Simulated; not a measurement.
# Ca2MgInC6N6: a trial structure relaxed, part 3 of 3

Aim: relax a trial structure of Ca2MgInC6N6 and see where it ends.

DFT PBE, scalar-relativistic, plane waves, PAW.

## 6. Full relaxation

The end of the coarse run is made exact in the group found at a tolerance of 0.06 Å and reduced to its primitive cell.

The input, input.yaml:

```yaml
crystal:
  lattice:
    - [0.0, 5.6744748764, 5.6744748764]
    - [5.6744748764, 0.0, 5.6744748764]
    - [5.6744748764, 5.6744748764, 0.0]
  atoms:
    - { symbol: Ca, position: [0.25, 0.25, 0.25] }
    - { symbol: Ca, position: [0.75, 0.75, 0.75] }
    - { symbol: Mg, position: [0.5, 0.5, 0.5] }
    - { symbol: In, position: [0.0, 0.0, 0.0] }
    - { symbol: C, position: [0.7935546686, 0.2064453314, 0.2064453314] }
    - { symbol: C, position: [0.2064453314, 0.7935546686, 0.2064453314] }
    - { symbol: C, position: [0.2064453314, 0.2064453314, 0.7935546686] }
    - { symbol: C, position: [0.2064453314, 0.7935546686, 0.7935546686] }
    - { symbol: C, position: [0.7935546686, 0.2064453314, 0.7935546686] }
    - { symbol: C, position: [0.7935546686, 0.7935546686, 0.2064453314] }
    - { symbol: "N", position: [0.6905832248, 0.3094167752, 0.3094167752] }
    - { symbol: "N", position: [0.3094167752, 0.6905832248, 0.3094167752] }
    - { symbol: "N", position: [0.3094167752, 0.3094167752, 0.6905832248] }
    - { symbol: "N", position: [0.3094167752, 0.6905832248, 0.6905832248] }
    - { symbol: "N", position: [0.6905832248, 0.3094167752, 0.6905832248] }
    - { symbol: "N", position: [0.6905832248, 0.6905832248, 0.3094167752] }
basis:
  ecutwfc: 420
kpoints:
  mp_grid: { grid: [6, 6, 6] }
hamiltonian:
  xc: pbe
scf:
  occupations: { method: gaussian, width: 0.1 }
output:
  forces: true
  stress: true
  eigenvalues: true
relax:
  adjacent_minimum: "off"
  f_tol: 0.01
  max_steps: 80
  cell: { stress_tol: 0.05 }
```

Started as:

```
$ dft run input.yaml --threads 1 --pin off --max-ram 2560MiB --backend cpu --events-out ev --progress --plain --runs-dir out
```

The log of the run:

```text
Warning: RAYON_NUM_THREADS=1 ignored (pool sized by the plan → 1); use --threads N
Engine: dft, x86_64-unknown-linux-gnu
Pseudopotentials: kind: paw
Pseudopotential: Ca, paw, valence charge 10, recommended cutoff 420 eV (normal), Ca.paw
Pseudopotential: Mg, paw, valence charge 10, recommended cutoff 420 eV (normal), Mg.paw
Pseudopotential: In, paw, valence charge 13, recommended cutoff 420 eV (normal), In.paw
Pseudopotential: C, paw, valence charge 4, recommended cutoff 420 eV (normal), C.paw
Pseudopotential: N, paw, valence charge 5, recommended cutoff 420 eV (normal), N.paw
Functional definition: PBE
  parameter kappa = 0.804
  parameter beta = 0.06672455060314922
  exchange = pbe_x(kappa = kappa, mu = beta*pi^2/3)
  correlation = pbe_c(beta = beta)
Crystal: 16 atoms, lattice volume = 365.432 Å³
Basis set: ecut = 420 eV, 7119 PW (Γ), exchange–correlation on 108×108×108 points (8 copies of the dense FFT grid, shifted against one another)
Bands: 65, of which v1, the nominal top of the filled ones, is band 49 counted from 1 (48 counted from 0)
Symmetry: 48 space group operations
Space group: Fm-3m (ITA 225), of the structure as read, at distance tolerance 7.1e-5 Å
k-points: 16 of 216
Non-local potential: Ca, projectors of the file, l = 0: 3, l = 1: 2, l = 2: 2
Non-local potential: Mg, projectors of the file, l = 0: 3, l = 1: 2, l = 2: 1
Non-local potential: In, projectors of the file, l = 0: 2, l = 1: 2, l = 2: 2, l = 3: 2
Non-local potential: C, projectors of the file, l = 0: 2, l = 1: 2, l = 2: 1
Non-local potential: N, projectors of the file, l = 0: 2, l = 1: 2, l = 2: 1
PAW form: soft (Blöchl's): semilocal exchange-correlation on the pseudo side does not see the compensation charge
PAW one-centre angular grid: Ca, 110 points (default); XC on 64 Gauss nodes
PAW one-centre angular grid: Mg, 110 points (default); XC on 64 Gauss nodes
PAW one-centre angular grid: In, 590 points (default); XC on 64 Gauss nodes
PAW one-centre angular grid: C, 110 points (default); XC on 64 Gauss nodes
PAW one-centre angular grid: N, 110 points (default); XC on 64 Gauss nodes
Initial density: superposition of atomic densities (neutral atoms: chi_scale 0, normalization atom), corrected by the library's trained network
Initial wavefunctions: pseudopotential atomic-orbital guess
Functional: x = pbe(κ = 0.804, μ = 0.2195149727645171), c = pbe(β = 0.06672455060314922)
SCF iter   1: F=—  HF=-14959.666924 eV  |F-HF|=—  |Δ(HF+E_count)|=         —  Δρ=6.10e-3  dr2=4.60e-1  ethr=1.77e-3  ⟨swp⟩=13.5  Hψ=6529  notcnv=0
preconditioner: auto → LDOS  [metal: Δε(μ)=0.026 eV  Ē_g=8.455 eV  σ=0.100 eV  W_gap=0.14  n_scr=58 (ndim 8)  ℏωp=15.2 eV  f_vac=0.075  D(μ)=8.37/eV (n_scr^D=58)  β→1.0]
SCF iter   2: F=—  HF=-14959.679254 eV  |F-HF|=—  |Δ(HF+E_count)|=   1.23e-2  Δρ=1.12e-2  dr2=7.69e-1  ethr=4.75e-4  ⟨swp⟩=2.4  Hψ=1970  notcnv=0  defer=85
SCF iter   3: F=—  HF=-14959.602711 eV  |F-HF|=—  |Δ(HF+E_count)|=   7.65e-2  Δρ=3.48e-3  dr2=1.47e-1  ethr=4.75e-4  ⟨swp⟩=2.0  Hψ=1718  notcnv=0  defer=85
SCF iter   4: F=—  HF=-14959.567051 eV  |F-HF|=—  |Δ(HF+E_count)|=   3.57e-2  Δρ=1.75e-3  dr2=2.23e-2  ethr=1.52e-4  ⟨swp⟩=3.1  Hψ=1839  notcnv=0  defer=79
SCF iter   5: F=—  HF=-14959.563686 eV  |F-HF|=—  |Δ(HF+E_count)|=   3.36e-3  Δρ=4.21e-4  dr2=1.45e-3  ethr=2.30e-5  ⟨swp⟩=2.0  Hψ=1763  notcnv=0  defer=79
SCF iter   6: F=—  HF=-14959.564926 eV  |F-HF|=—  |Δ(HF+E_count)|=   1.24e-3  Δρ=1.31e-4  dr2=1.38e-4  ethr=1.50e-6  ⟨swp⟩=2.0  Hψ=1285  notcnv=0  defer=79
SCF iter   7: F=—  HF=-14959.565017 eV  |F-HF|=—  |Δ(HF+E_count)|=   9.12e-5  Δρ=3.59e-5  dr2=6.99e-6  ethr=1.43e-7  ⟨swp⟩=2.0  Hψ=1649  notcnv=0  defer=79
SCF iter   8: F=—  HF=-14959.564998 eV  |F-HF|=—  |Δ(HF+E_count)|=   1.92e-5  Δρ=1.88e-5  dr2=1.61e-6  ethr=7.21e-9  ⟨swp⟩=2.0  Hψ=1540  notcnv=0  defer=79
SCF iter   9: F=-14959.564999 eV  HF=-14959.564998 eV  |F-HF|=2.98e-8  |Δ(HF+E_count)|=   7.22e-7  Δρ=4.71e-6  dr2=9.89e-8  ethr=1.03e-10  ⟨swp⟩=14.1  Hψ=6193  notcnv=0
SCF 1 converged in 9 iterations: F = -14959.564999 eV  dr2 = 9.89e-8
relax step   1: F+E_penalty+E_count = -14959.56499851 eV  Δ(F+E_penalty+E_count) = +0.000e0 eV  max|allowed force component| = 2.521e-2 eV/Å  Δτ_max = 0.0000 Å  P = +0.001 GPa  Ω = 365.432 Å³  (9 SCF iters, dr2 threshold 1.00e-7 eV, accepted)
Crystal: 16 atoms, lattice volume = 365.647 Å³
Initial density: handed on by an earlier stage of this run
Initial wavefunctions: those handed on with the density
iter 1 solved again at ethr=4.23e-8 eV; its pass at ethr=3.10e-3 eV (dr2=4.10e-5 eV) is discarded
SCF iter   1: F=—  HF=-14959.564715 eV  |F-HF|=—  |Δ(HF+E_count)|=         —  Δρ=1.21e-4  dr2=3.11e-5  ethr=4.23e-8  ⟨swp⟩=2.1  Hψ=4604  notcnv=0
preconditioner: auto → LDOS  [metal: Δε(μ)=0.024 eV  Ē_g=7.300 eV  σ=0.100 eV  W_gap=0.13  n_scr=58 (ndim 8)  ℏωp=13.9 eV  f_vac=0.035  D(μ)=8.16/eV (n_scr^D=58)  β→1.0]
SCF iter   2: F=—  HF=-14959.564711 eV  |F-HF|=—  |Δ(HF+E_count)|=   4.29e-6  Δρ=9.72e-5  dr2=5.15e-5  ethr=3.20e-8  ⟨swp⟩=2.0  Hψ=1626  notcnv=0
SCF iter   3: F=—  HF=-14959.564703 eV  |F-HF|=—  |Δ(HF+E_count)|=   7.71e-6  Δρ=3.93e-5  dr2=8.69e-6  ethr=3.20e-8  ⟨swp⟩=2.0  Hψ=1624  notcnv=0
SCF iter   4: F=—  HF=-14959.564702 eV  |F-HF|=—  |Δ(HF+E_count)|=   1.46e-6  Δρ=7.67e-6  dr2=3.95e-7  ethr=8.96e-9  ⟨swp⟩=2.0  Hψ=1402  notcnv=0
SCF iter   5: F=—  HF=-14959.564702 eV  |F-HF|=—  |Δ(HF+E_count)|=   2.48e-8  Δρ=3.31e-6  dr2=8.46e-8  ethr=4.08e-10  ⟨swp⟩=2.0  Hψ=1267  notcnv=0
SCF iter   6: F=-14959.564702 eV  HF=-14959.564702 eV  |F-HF|=5.66e-9  |Δ(HF+E_count)|=   5.00e-9  Δρ=1.21e-6  dr2=1.11e-8  ethr=4.10e-11  ⟨swp⟩=4.3  Hψ=3250  notcnv=0
SCF 2 converged in 6 iterations: F = -14959.564702 eV  dr2 = 1.11e-8
relax step   2: F+E_penalty+E_count = -14959.56470153 eV  Δ(F+E_penalty+E_count) = +2.970e-4 eV  max|allowed force component| = 2.680e-3 eV/Å  Δτ_max = 0.0006 Å  P = -0.001 GPa  Ω = 365.647 Å³  energy of the carried Pulay correction = -3.253e-4 eV  (6 SCF iters, dr2 threshold 3.97e-8 eV, accepted)
Initial wavefunctions: pseudopotential atomic-orbital guess (no wavefunctions were taken with the density)
iter 1 solved again at ethr=6.78e-7 eV; its pass at ethr=3.10e-3 eV (dr2=6.58e-4 eV) is discarded
SCF iter   1: F=—  HF=-14959.564946 eV  |F-HF|=—  |Δ(HF+E_count)|=         —  Δρ=2.77e-6  dr2=2.25e-8  ethr=6.78e-7  ⟨swp⟩=5.1  Hψ=9549  notcnv=0
eigensolver tolerance schedule: the retry pair's looser diagonalisation over-reported the residual by 29256.41 of it (diagonalisation noise at an unbounded share of the residual, at the tolerance the schedule requests for it); recorded, not acted on — ethr = c·dr2/N_el stays at c = 1.0e-1
preconditioner: auto → LDOS  [metal: Δε(μ)=0.024 eV  Ē_g=7.299 eV  σ=0.100 eV  W_gap=0.13  n_scr=58 (ndim 8)  ℏωp=13.9 eV  f_vac=0.035  D(μ)=8.16/eV (n_scr^D=58)  β→1.0]
SCF iter   2: F=—  HF=-14959.564937 eV  |F-HF|=—  |Δ(HF+E_count)|=   9.29e-6  Δρ=2.85e-6  dr2=2.24e-8  ethr=2.32e-11  ⟨swp⟩=4.1  Hψ=2969  notcnv=0
SCF iter   3: F=—  HF=-14959.564937 eV  |F-HF|=—  |Δ(HF+E_count)|=   5.56e-9  Δρ=1.34e-6  dr2=6.11e-9  ethr=2.31e-11  ⟨swp⟩=2.0  Hψ=1795  notcnv=0
SCF iter   4: F=—  HF=-14959.564937 eV  |F-HF|=—  |Δ(HF+E_count)|=   1.49e-9  Δρ=9.41e-7  dr2=5.67e-9  ethr=6.29e-12  ⟨swp⟩=2.0  Hψ=1625  notcnv=0
SCF iter   5: F=—  HF=-14959.564937 eV  |F-HF|=—  |Δ(HF+E_count)|=  9.77e-10  Δρ=3.57e-7  dr2=4.15e-10  ethr=5.84e-12  ⟨swp⟩=2.0  Hψ=1440  notcnv=0
SCF iter   6: F=-14959.564937 eV  HF=-14959.564937 eV  |F-HF|=4.00e-11  |Δ(HF+E_count)|=  4.91e-11  Δρ=1.95e-7  dr2=9.98e-11  ethr=1.00e-12  ⟨swp⟩=6.4  Hψ=3702  notcnv=0
SCF 3 converged in 6 iterations: F = -14959.564937 eV  dr2 = 9.98e-11
relax step   3: F+E_penalty+E_count = -14959.56493676 eV  Δ(F+E_penalty+E_count) = -2.352e-4 eV  max|allowed force component| = 2.705e-3 eV/Å  Δτ_max = 0.0000 Å  P = +0.000 GPa  Ω = 365.647 Å³  stress off target by 5.26e-5 GPa  SCF on the basis re-selected at this cell (its energy is not comparable with the rows above)  (6 SCF iters)
basis re-selected at this cell: Δ(F+E_penalty+E_count) = -2.352e-4 eV, ΔP = +0.001 GPa vs the last step (what re-selecting the basis moved, of the pressure what is left beyond the Pulay correction that the steps carried, after the strain that the cell walked since its last selection, with what the two solves' SCF thresholds leave and, on support functions, any second-order correction that the steps lacked; it is no measure of the basis error at this ecutwfc). This SCF's stress stands 5.26e-5 GPa from its target on what of the cell is left free (relax.cell.stress_tol is 5.00e-2 GPa) and its largest allowed force component is 2.70e-3 eV/Å (relax.f_tol is 1.00e-2 eV/Å): within both
SCF converged after 6 iterations
Free energy (F): -14959.564937 eV
Harris-Foulkes:  -14959.564937 eV  (|F-HF|=4.00e-11)
Internal energy: -14959.524112 eV  (E = F + TS)
E sigma→0 (E₀):  -14959.544524 eV
Entropy (-TS):   -0.040825 eV (-2.552 meV/atom)
Fermi energy:    3.822284 eV
--- Per-component energies (eV) ---
  E_band       = -1224.160033
  E_kinetic    = 2142.790259
  E_local      = -9087.778158  (includes V_loc(G=0)·N_el)
  E_nonlocal   = 1047.360107
  E_hartree    = 3275.851001
  E_xc         = -1140.764879
  E_vxc        = -1257.034162  (∫ρ·V_xc dr)
  E_paw        = -7526.816916  (= ΣΔE_a)
  E_vpaw       = -621.200607  (= ΣTr[D̂ρ^β])
  E_aug_tail   = 0.000645  (compensation charges beyond the density's cutoff)
  E_ewald      = -3670.166172
  E_smearing   = -0.040825  (= −TS)
  E_closure    = -0.000000  (closes the sum)
  Σ components = -14959.564937   (vs F -14959.564937, Δ=0.00e0)
--- Forces (eV/Å), atoms counted from 1 ---
  atom   1  Ca    -0.00000000    -0.00000000     0.00000000
  atom   2  Ca     0.00000000     0.00000000    -0.00000000
  atom   3  Mg     0.00000000     0.00000000     0.00000000
  atom   4  In     0.00000000    -0.00000000     0.00000000
  atom   5  C     -0.00151808    -0.00000000     0.00000000
  atom   6  C     -0.00000000    -0.00151808    -0.00000000
  atom   7  C     -0.00000000    -0.00000000    -0.00151808
  atom   8  C      0.00151808     0.00000000    -0.00000000
  atom   9  C      0.00000000     0.00151808     0.00000000
  atom  10  C      0.00000000     0.00000000     0.00151808
  atom  11  N     -0.00270459     0.00000000     0.00000000
  atom  12  N      0.00000000    -0.00270459     0.00000000
  atom  13  N      0.00000000     0.00000000    -0.00270459
  atom  14  N      0.00270459    -0.00000000     0.00000000
  atom  15  N     -0.00000000     0.00270459    -0.00000000
  atom  16  N     -0.00000000    -0.00000000     0.00270459
  max |Σ_I F_I| component: 4.63e-18 eV/Å
--- Stress (GPa, compression-positive) ---
        0.000053      -0.000000      -0.000000
        0.000000       0.000053      -0.000000
       -0.000000      -0.000000       0.000053
  P = ⅓ Tr σ = 0.0001 GPa (0.001 kbar)
--- Band table (eV; the first three rows and the last of 16) ---
  k-point 0: bands = ["-72.1732", "-40.5398", "-40.5398", "-38.9294", "-38.9294", "-38.9294", "-21.4521", "-21.4521", "-21.4521", "-21.4517", "-21.4517", "-21.4517", "-15.8501", "-15.7152", "-15.7152", "-15.7152", "-15.6676", "-15.6676", "-12.1657", "-12.1657", "-11.9664", "-11.9664", "-11.9664", "-6.7407", "-4.8339", "-4.8339", "-4.8339", "-4.7063", "-3.7199", "-3.7199", "-2.4710", "-2.4710", "-2.4710", "-2.3083", "-2.3083", "-2.3083", "-1.8867", "-1.8867", "-1.8867", "-1.7827", "-1.7827", "-1.7827", "-1.4279", "-1.4279", "-1.4279", "-0.4283", "-0.4283", "2.6869", "3.9910", "4.3536", "4.3536", "4.3536", "4.4826", "4.4826", "4.6067", "4.6067", "4.6067", "4.9965", "4.9965", "5.2371", "5.2371", "5.2371", "5.8799", "5.8799", "5.8799"]
  k-point 1: bands = ["-72.1732", "-40.5398", "-40.5398", "-38.9294", "-38.9294", "-38.9294", "-21.4521", "-21.4521", "-21.4521", "-21.4518", "-21.4518", "-21.4518", "-15.8447", "-15.7209", "-15.7143", "-15.7143", "-15.6685", "-15.6685", "-12.1659", "-12.1659", "-11.9664", "-11.9664", "-11.9664", "-6.6907", "-5.2322", "-4.7804", "-4.7804", "-4.2902", "-3.8349", "-3.8349", "-2.6165", "-2.4714", "-2.4714", "-2.2279", "-2.2073", "-2.2073", "-1.9119", "-1.8965", "-1.8965", "-1.8052", "-1.8052", "-1.7626", "-1.4518", "-1.4198", "-1.4198", "-0.4540", "-0.4540", "2.8202", "3.9518", "4.4109", "4.4109", "4.4786", "4.5132", "4.5132", "4.6177", "4.6365", "4.6365", "4.9624", "4.9624", "5.2320", "5.2838", "5.2838", "5.7383", "5.8961", "5.8961"]
  k-point 2: bands = ["-72.1732", "-40.5398", "-40.5398", "-38.9294", "-38.9294", "-38.9294", "-21.4521", "-21.4521", "-21.4521", "-21.4519", "-21.4519", "-21.4519", "-15.8320", "-15.7341", "-15.7124", "-15.7124", "-15.6705", "-15.6705", "-12.1663", "-12.1663", "-11.9664", "-11.9664", "-11.9664", "-6.5617", "-5.6155", "-4.6258", "-4.6258", "-4.0949", "-4.0949", "-3.8483", "-2.8778", "-2.4141", "-2.4141", "-2.1345", "-2.0866", "-2.0866", "-1.9747", "-1.9730", "-1.9730", "-1.7893", "-1.7893", "-1.7079", "-1.5133", "-1.3905", "-1.3905", "-0.5145", "-0.5145", "3.1668", "3.8561", "4.5363", "4.5363", "4.5757", "4.5912", "4.5912", "4.6967", "4.6967", "4.7564", "4.8819", "4.8819", "5.2638", "5.4125", "5.4125", "5.4593", "5.8672", "5.8672"]
  k-point 15: bands = ["-72.1732", "-40.5398", "-40.5398", "-38.9294", "-38.9294", "-38.9294", "-21.4523", "-21.4522", "-21.4521", "-21.4518", "-21.4517", "-21.4517", "-15.8214", "-15.7246", "-15.7164", "-15.7159", "-15.6850", "-15.6690", "-12.1676", "-12.1661", "-11.9664", "-11.9664", "-11.9664", "-6.4329", "-5.6388", "-4.7765", "-4.7531", "-4.4801", "-3.9796", "-2.9655", "-2.9144", "-2.8025", "-2.4860", "-2.3628", "-2.1789", "-2.1154", "-1.8982", "-1.8719", "-1.8703", "-1.8101", "-1.6959", "-1.5794", "-1.5667", "-1.3823", "-1.3491", "-0.7255", "-0.4705", "3.6881", "3.8086", "4.6113", "4.6226", "4.7082", "4.7415", "4.7685", "4.7788", "4.8223", "4.8716", "4.9356", "4.9545", "5.1867", "5.2283", "5.4307", "5.5047", "5.7536", "5.7740"]
--- Relaxed structure (2 steps of the walk, 2 accepted, 1 SCFs on fresh bases) ---
  F+E_penalty+E_count = -14959.56493676 eV   max|allowed force component| = 2.705e-3 eV/Å   (the final SCF, on the basis selected at the relaxed cell)
  cell:  # Å, volume = 365.6471 Å³
    - [-7.563442861329393e-36, 5.675585916445795, 5.675585916445795]
    - [5.675585916445795, -2.4680708284338016e-35, 5.675585916445795]
    - [5.675585916445795, 5.675585916445795, 1.8709569183288496e-35]
  atoms:
    - { symbol: Ca, position: [0.25, 0.25, 0.25] }
    - { symbol: Ca, position: [0.75, 0.75, 0.75] }
    - { symbol: Mg, position: [0.5, 0.5, 0.5] }
    - { symbol: In, position: [1.4927071944177176e-22, 2.5376022305095242e-21, -1.343436474975682e-21] }
    - { symbol: C, position: [0.793500556859303, 0.20649944314069696, 0.20649944314069701] }
    - { symbol: C, position: [0.20649944314069696, 0.793500556859303, 0.20649944314069701] }
    - { symbol: C, position: [0.20649944314069696, 0.20649944314069696, 0.793500556859303] }
    - { symbol: C, position: [0.2064994431406969, 0.7935005568593031, 0.793500556859303] }
    - { symbol: C, position: [0.7935005568593031, 0.2064994431406969, 0.793500556859303] }
    - { symbol: C, position: [0.7935005568593031, 0.7935005568593031, 0.2064994431406969] }
    - { symbol: N, position: [0.6905651900917069, 0.30943480990829303, 0.3094348099082931] }
    - { symbol: N, position: [0.30943480990829303, 0.6905651900917069, 0.3094348099082931] }
    - { symbol: N, position: [0.30943480990829303, 0.30943480990829303, 0.6905651900917069] }
    - { symbol: N, position: [0.309434809908293, 0.690565190091707, 0.6905651900917071] }
    - { symbol: N, position: [0.690565190091707, 0.309434809908293, 0.6905651900917071] }
    - { symbol: N, position: [0.690565190091707, 0.690565190091707, 0.309434809908293] }
```

Wall time 43 s (1 thread of AMD EPYC 9R14 (Zen 4), shared host); peak memory 0.81 GiB.

Relaxation path:

| step | energy from step 1 (eV/cell) | largest force component (eV/Å) | pressure (GPa) | volume (Å³) |
| --- | --- | --- | --- | --- |
| 1 | 0.0000 | 0.0252 | 0.00 | 365.43 |
| 2 | 0.0003 | 0.0027 | 0.00 | 365.65 |
| 3 | 0.0001 | 0.0027 | 0.00 | 365.65 |

Step 1 is the start. Step 3 repeats the geometry before it on a plane-wave basis chosen anew for that cell, so its energy need not be comparable with the rows above.

|  | before | after | change |
| --- | --- | --- | --- |
| a (Å) | 8.025 | 8.026 | 0.0 % |
| b (Å) | 8.025 | 8.026 | 0.0 % |
| c (Å) | 8.025 | 8.026 | 0.0 % |
| volume (Å³/atom) | 22.84 | 22.85 | +0.1 % |
| shortest distance (Å) | 1.169 | 1.168 | 0.0 % |
| space group (0.01 Å) | Fm-3m | Fm-3m | same |

Forces and stress were held to the start's 48 operations: a distortion of lower symmetry was not tested.

## 7. Outcome

What follows sums up all 3 parts. Changes of volume or cell count from the first structure of part 1.

| quantity | value |
| --- | --- |
| symmetry at the end (tolerance 0.05 Å) | space group Fm-3m (No. 225) |
| conventional cell | a = 11.351 Å, b = 11.351 Å, c = 11.351 Å, α = 90.00°, β = 90.00°, γ = 90.00° |
| volume | 22.85 Å³/atom |
| energy over the elements (uncorrected; H, N, O, F and Cl as molecules) | +0.35 eV/atom |
| gap on the mesh | none (metal) |

**Reading.** The space group Fm-3m (No. 225) is kept, and the volume per atom grows by 26.6 % from the first guess. With a positive formation energy it can't be a ground state. No finished test with a distortion of lower symmetry is shown, so the end may be a saddle point. Some metallic runs here have no spin polarisation while others do; where cell and settings agree, the difference is what magnetism gains. Other magnetic orders were not searched.
